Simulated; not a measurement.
# Lu2Ta: from a guess to a relaxed structure, part 3 of 3

The task: take a trial cell of Lu2Ta to zero force and stress.

DFT PBE, scalar-relativistic, plane waves, PAW. Earlier steps stand in the parts before.

### Step 4. Relaxation on the finer mesh

The end of the coarse run is made exact in the group found at a tolerance of 0.06 Å and reduced to its primitive cell.

Contents of input.yaml:

```yaml
crystal:
  lattice:
    - [5.9620187413, 0.0, 0.0]
    - [0.0, 5.9620187413, 0.0]
    - [0.0, 0.0, 5.9620187413]
  atoms:
    - { symbol: Lu, position: [0.75, 0.75, 0.75] }
    - { symbol: Lu, position: [0.25, 0.25, 0.75] }
    - { symbol: Lu, position: [0.25, 0.75, 0.25] }
    - { symbol: Lu, position: [0.75, 0.25, 0.25] }
    - { symbol: Ta, position: [0.0, 0.0, 0.0] }
    - { symbol: Ta, position: [0.5, 0.5, 0.5] }
basis:
  ecutwfc: 420
kpoints:
  mp_grid: { grid: [6, 6, 6] }
hamiltonian:
  xc: pbe
scf:
  occupations: { method: gaussian, width: 0.1 }
output:
  forces: true
  stress: true
  eigenvalues: true
  write_density: true
  write_potential: true
  elf: true
  volumetric_format: npy
relax:
  adjacent_minimum: "off"
  f_tol: 0.01
  max_steps: 80
  cell: { stress_tol: 0.05 }
```

Command:

```
$ dft run input.yaml --threads 1 --pin off --max-ram 2560MiB --backend cpu --events-out ev --progress --plain --runs-dir out
```

Standard output, cut to the lines that bear on the results:

```text
Warning: RAYON_NUM_THREADS=1 ignored (pool sized by the plan → 1); use --threads N
[...]
Pseudopotentials: kind: paw
Pseudopotential: Lu, paw, valence charge 25, recommended cutoff 420 eV (normal), Lu.paw
Pseudopotential: Ta, paw, valence charge 13, recommended cutoff 420 eV (normal), Ta.paw
Functional definition: PBE
[...]
Crystal: 6 atoms, lattice volume = 211.924 Å³
[...]
    - [-3.209883240645393e-35, 8.024708101613482e-36, 5.957779639817063]
  atoms:
    - { symbol: Lu, position: [0.7500000000000001, 0.7500000000000001, 0.7500000000000001] }
    - { symbol: Lu, position: [0.25, 0.25, 0.7500000000000001] }
    - { symbol: Lu, position: [0.25, 0.7500000000000001, 0.25] }
    - { symbol: Lu, position: [0.7500000000000001, 0.25, 0.25] }
    - { symbol: Ta, position: [2.9618386196432626e-37, -6.46697308075955e-37, -3.5051344611162745e-39] }
    - { symbol: Ta, position: [0.5, 0.5, 0.5] }
```

Run time: 94 s. Hardware: 1 thread of Intel Xeon at 2.70GHz, shared host; peak memory 0.63 GiB.

Relaxation path:

```csv
step,energy from step 1 (eV/cell),largest force component (eV/Å),pressure (GPa),volume (Å³)
1,0.0000,0.0000,-0.06,211.92
2,-0.0002,0.0000,0.02,211.47
3,0.0000,0.0000,0.02,211.47
```

Step 1 is the start. Step 3 repeats the geometry before it on a plane-wave basis chosen anew for that cell, so its energy need not be comparable with the rows above.

|  | before | after | change |
| --- | --- | --- | --- |
| a (Å) | 5.962 | 5.958 | -0.1 % |
| b (Å) | 5.962 | 5.958 | -0.1 % |
| c (Å) | 5.962 | 5.958 | -0.1 % |
| volume (Å³/atom) | 35.32 | 35.25 | -0.2 % |
| shortest distance (Å) | 2.582 | 2.580 | -0.1 % |
| space group (0.01 Å) | Pn-3m | Pn-3m | same |

The run keeps the 48 symmetry operations of the start, so it could not have lowered the symmetry.

Density in a lattice plane of the grid's cell (edges 5.96 and 5.96 Å, at 0.250 of the third edge), which holds Lu.

Ten even steps from '0' (0.04 e/Å³) to '9' (39.54 e/Å³):
```
000000000000000000000000
000000000000000000000000
000001110000000000000000
000014641000000000000000
000027972000000000000000
000014641000000000000000
000001110000000000000000
000000000000000000000000
000000000000000000000000
000000000000000000000000
000000000000000000000000
000000000000000000000000
000000000000000001110000
000000000000000014641000
000000000000000027972000
000000000000000014641000
000000000000000001110000
000000000000000000000000
000000000000000000000000
000000000000000000000000
```
Columns run along the first of these edges and rows up along the second, over one cell in 24 and 20 even steps from the bottom left corner. Atoms in the plane (fractional): Lu at (0.25, 0.75), Lu at (0.75, 0.25).

ELF in the same plane.

Ten even steps from '0' (0.05) to '9' (0.87):
```
443211100000122222233444
432234542000022333333334
322478997410012333333334
213699999720022322223333
113799999731123322222332
002799999631233332222322
001479987422343333333321
000024543223443333333322
100000111234444433222222
211000123444444432100011
122222233444443211100000
022333333334432234542000
012333333334322478997410
022322223333213699999720
123322222332113799999731
233332222322002799999631
343333333321001479987422
443333333322000024543223
444433222222100000111234
444432100011211000123444
```
Columns run along the first of these edges and rows up along the second, over one cell in 24 and 20 even steps from the bottom left corner. Atoms in the plane (fractional): Lu at (0.25, 0.75), Lu at (0.75, 0.25).

Both are smooth fields of the valence electrons: close to the nuclei they are not physical.

The highest ELF values outside the cores: 0.57 between the atoms, 2.0 Å from Ta.

### Step 5. A further run, with the input changed

Contents of input.yaml:

```yaml
crystal:
  lattice:
    - [5.9577796398, 0.0, 0.0]
    - [0.0, 5.9577796398, 0.0]
    - [0.0, 0.0, 5.9577796398]
  atoms:
    - { symbol: Lu, position: [0.75, 0.75, 0.75] }
    - { symbol: Lu, position: [0.25, 0.25, 0.75] }
    - { symbol: Lu, position: [0.25, 0.75, 0.25] }
    - { symbol: Lu, position: [0.75, 0.25, 0.25] }
    - { symbol: Ta, position: [0.0, 0.0, 0.0] }
    - { symbol: Ta, position: [0.5, 0.5, 0.5] }
basis:
  ecutwfc: 420
kpoints:
  mp_grid: { grid: [6, 6, 6] }
hamiltonian:
  xc: pbesol
  pseudopotentials: { kind: paw, source: jth }
scf:
  occupations: { method: gaussian, width: 0.1 }
  mixing: { algorithm: broyden, beta: 0.5, ndim: 2 }
output:
  forces: true
  eigenvalues: true
  stress: true
```

Command:

```
$ dft run input.yaml --threads 1 --pin off --max-ram 2560MiB --backend cpu --events-out ev --progress --plain --runs-dir out
```

Standard output:

```text
Error: inconsistent input (hamiltonian.pseudopotentials.source, hamiltonian.xc, hamiltonian.pseudopotentials.xc_functional): this build's library has no table of `source: jth` for `kind: paw` and the PBEsol files: it has one for `kind: paw` and the PBE files, or for `kind: paw` and the LDA files. Leave `source` out
```

Wall time 0.03 s (1 thread of Intel Xeon at 2.70GHz, shared host); peak memory 0.046 GiB.

### Step 6. Reading the log

The program refused the input before any cycle. The line that matters: «inconsistent input (hamiltonian.pseudopotentials.source, hamiltonian.xc ...»

Look at the input: hamiltonian.xc is pbesol; hamiltonian.pseudopotentials.kind is paw; hamiltonian.pseudopotentials.source is jth. The program refuses this combination of settings.


### Step 7. Results

This closing draws on all 3 parts. Changes of volume or cell count from the first structure of part 1.

| quantity | value |
| --- | --- |
| symmetry at the end (tolerance 0.05 Å) | space group Pn-3m (No. 224) |
| conventional cell | a = 5.958 Å, b = 5.958 Å, c = 5.958 Å, α = 90.00°, β = 90.00°, γ = 90.00° |
| volume | 35.25 Å³/atom |
| energy over the elements | +1.86 eV/atom |
| gap on the mesh | none (metal) |

**Reading.** The space group Pn-3m (No. 224) is kept, and the volume per atom grows by 45.9 % from the first guess. The formation energy is positive, so the separate elements lie lower. No finished test with a distortion of lower symmetry is shown, so the end may be a saddle point. The runs treat Lu, Ta without spin-orbit coupling.
